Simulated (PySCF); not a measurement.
# One shape, several levels: CH6F2Si2 (SMILES C[SiH](F)[SiH2]F)

We compute a comparison of 6 runs (BLYP/def2-SVP, M06-2X/def2-SVP, M06-L/def2-SVP, PBE/def2-SVP, PBE0/def2-SVP, SVWN5/def2-SVP) of CH6F2Si2. Input form: a Python script.

Program for the calculation: PySCF 2.14.0.

2 further runs of the same task are left out: 2 set aside as unsound or not needed.

**1. The structure to begin with**

CH6F2Si2: 11 atoms, total charge 0, spin state singlet. SMILES: `C[SiH](F)[SiH2]F`. The Si4–H10 distance was set to 2.675 Å, away from the relaxed value. At this shape a bond of the SMILES string is far longer than usual.

Bond lengths: C1–Si2 1.858 Å, Si2–F3 1.611 Å, Si2–Si4 2.356 Å, Si4–F5 1.611 Å, C1–H6 1.092 Å, C1–H7 1.093 Å, C1–H8 1.094 Å, Si2–H9 1.488 Å, Si4–H11 1.488 Å. Some angles: C1–Si2–F3 109.4°, C1–Si2–Si4 112.1°, F3–Si2–Si4 106.9°, Si2–Si4–F5 107.7°, C1–Si2–H9 110.5°, F3–Si2–H9 107.1°, Si4–Si2–H9 110.7°, Si2–C1–H6 111.3°, Si2–C1–H7 110.9°, Si2–C1–H8 109.7°.

**2. The energy at BLYP/def2-SVP (run 1)**

geometry.xyz reads:

```xyz
11

C     -2.187795    -1.439205     1.112696
Si    -0.548695    -0.596305     0.879396
F      0.639005    -1.644205     1.172596
Si    -0.255495     0.171695    -1.328104
F     -1.472595     1.171495    -1.664204
H     -2.296595    -2.289605     0.435996
H     -2.300495    -1.795505     2.139296
H     -2.997895    -0.733905     0.905096
H     -0.394595     0.521395     1.849796
H      2.029400     1.521500    -1.666500
H     -0.303995    -0.943405    -2.311704
```

calc.py reads:

```python
from pyscf import gto, dft

system = gto.M(
    atom='geometry.xyz',
    verbose=3,
    basis='def2-svp',
    max_memory=1860,
)

calc0 = dft.RKS(system, xc='blyp')
calc0.conv_tol = 1e-10
calc0.grids.level = 5
calc0.kernel()
if not calc0.converged:
    calc0 = calc0.newton().run(calc0.mo_coeff, calc0.mo_occ)

e_tot = calc0.e_tot
print('E = %.10f Eh' % e_tot)
```

On the command line:

```sh
$ OMP_NUM_THREADS=1 python calc.py
```

Standard output:

```text
converged SCF energy = -819.958279423226
E = -819.9582794232 Eh
```

It took 35 s on 1 thread of Intel Xeon Platinum 8259CL at 2.50GHz (Skylake/Cascade Lake), shared host; peak memory 0.59 GiB.

**3. A single-point energy at M06-2X/def2-SVP (run 2)**

input.xyz reads:

```xyz
11
CH6F2Si2
C     -2.187795    -1.439205     1.112696
Si    -0.548695    -0.596305     0.879396
F      0.639005    -1.644205     1.172596
Si    -0.255495     0.171695    -1.328104
F     -1.472595     1.171495    -1.664204
H     -2.296595    -2.289605     0.435996
H     -2.300495    -1.795505     2.139296
H     -2.997895    -0.733905     0.905096
H     -0.394595     0.521395     1.849796
H      2.029400     1.521500    -1.666500
H     -0.303995    -0.943405    -2.311704
```

calc.py reads:

```python
from pyscf import gto, dft

mol = gto.M(
    atom='input.xyz',
    verbose=3,
    spin=0,
    basis='def2-svp',
    max_memory=1860,
    charge=0,
)

myscf = dft.RKS(mol)
myscf.xc = 'm06-2x'
myscf.conv_tol = 1e-10
myscf.grids.level = 5
myscf.kernel()
if not myscf.converged:
    myscf = myscf.newton().run(myscf.mo_coeff, myscf.mo_occ)

energy = myscf.e_tot
print('E(%s) = %.9f' % ('M06-2X', energy))
```

On the command line:

```sh
$ OMP_NUM_THREADS=1 python calc.py
```

Standard output:

```text
converged SCF energy = -819.873115776842
E(M06-2X) = -819.873115777
```

Wall time 52 s (1 thread of Intel Xeon Platinum 8259CL at 2.50GHz (Skylake/Cascade Lake), shared host); peak memory 0.6 GiB.

Runs 3 to 4 aren't shown in full; the table further down has their settings and results.

**4. The energy at PBE0/def2-SVP (run 5)**

input.py reads:

```python
from pyscf import gto, dft

molecule = gto.Mole()
molecule.atom = [
    ('C', (-2.187795, -1.439205, 1.112696)),
    ('Si', (-0.548695, -0.596305, 0.879396)),
    ('F', (0.639005, -1.644205, 1.172596)),
    ('Si', (-0.255495, 0.171695, -1.328104)),
    ('F', (-1.472595, 1.171495, -1.664204)),
    ('H', (-2.296595, -2.289605, 0.435996)),
    ('H', (-2.300495, -1.795505, 2.139296)),
    ('H', (-2.997895, -0.733905, 0.905096)),
    ('H', (-0.394595, 0.521395, 1.849796)),
    ('H', (2.029400, 1.521500, -1.666500)),
    ('H', (-0.303995, -0.943405, -2.311704)),
]
molecule.verbose = 4
molecule.spin = 0
molecule.max_memory = 1860
molecule.basis = 'def2-svp'
molecule.build()

calc0 = dft.RKS(molecule, xc='pbe0')
calc0.grids.level = 5
calc0.conv_tol = 1e-10
calc0.kernel()
if not calc0.converged:
    calc0 = calc0.newton().run(calc0.mo_coeff, calc0.mo_occ)

energy = calc0.e_tot
print('Final energy', energy)
```

On the command line:

```sh
$ OMP_NUM_THREADS=1 python input.py
```

Standard output:

```text
PySCF version 2.14.0

[... 80 lines left out ...]
converged SCF energy = -819.523115856598
Final energy -819.5231158565982
```

It took 31 s on 1 thread of Intel Xeon Platinum 8259CL at 2.50GHz (Skylake/Cascade Lake), shared host; peak memory 0.59 GiB.

**5. The energy at SVWN5/def2-SVP (run 6)**

calc.py reads:

```python
from pyscf import gto, dft

mol = gto.Mole()
mol.atom = '''
C   -2.187795  -1.439205   1.112696
Si  -0.548695  -0.596305   0.879396
F    0.639005  -1.644205   1.172596
Si  -0.255495   0.171695  -1.328104
F   -1.472595   1.171495  -1.664204
H   -2.296595  -2.289605   0.435996
H   -2.300495  -1.795505   2.139296
H   -2.997895  -0.733905   0.905096
H   -0.394595   0.521395   1.849796
H    2.029400   1.521500  -1.666500
H   -0.303995  -0.943405  -2.311704
'''
mol.max_memory = 1860
mol.verbose = 4
mol.spin = 0
mol.basis = 'def2-svp'
mol.build()

ks = dft.RKS(mol)
ks.xc = 'svwn'
ks.grids.level = 5
ks.conv_tol = 1e-10
ks.kernel()
if not ks.converged:
    ks = ks.newton().run(ks.mo_coeff, ks.mo_occ)

energy = ks.e_tot
print('Final energy', energy)
```

On the command line:

```sh
$ OMP_NUM_THREADS=1 python calc.py
```

Standard output:

```text
PySCF version 2.14.0

[... 87 lines left out ...]
converged SCF energy = -816.032654868188
Final energy -816.0326548681876
```

Run time: 20 s. Hardware: 1 thread of Intel Xeon Platinum 8259CL at 2.50GHz (Skylake/Cascade Lake), shared host; peak memory 0.4 GiB.

**6. Overview of the runs**

```csv
run,level,energy (Eh),dipole moment (D),HOMO energy (eV),LUMO energy (eV),wall time
1,BLYP/def2-SVP,-819.958279,3.23,-5.85,-3.25,35 s
2,M06-2X/def2-SVP,-819.873116,3.13,-7.86,-1.96,52 s
3,M06-L/def2-SVP,-819.977259,3.25,-6.32,-3.36,58 s
4,PBE/def2-SVP,-819.462878,3.14,-6.02,-3.38,34 s
5,PBE0/def2-SVP,-819.523116,3.15,-7.04,-2.73,31 s
6,SVWN5/def2-SVP,-816.032655,2.96,-6.08,-3.46,20 s
```

**7. Summary of results**

| quantity | value |
| --- | --- |
| run 6: total energy | -816.03265 Eh |
| run 6: dipole moment | 2.96 D |
| run 6: HOMO energy | -6.08 eV |
| run 6: LUMO energy | -3.46 eV |
| run 6: HOMO–LUMO gap | 2.63 eV |

The dipole moment (its size) runs from 2.96 D (SVWN5/def2-SVP) to 3.25 D (M06-L/def2-SVP). The HOMO–LUMO gap runs from 2.60 eV (BLYP/def2-SVP) to 5.91 eV (M06-2X/def2-SVP). Totals of different functionals can't be ranked against each other. In runs 1, 2, 3, 4, 5, 6 a closed-shell determinant meets a far-stretched bond, which it describes badly. All runs together took 3.8 min, the longest 58 s.
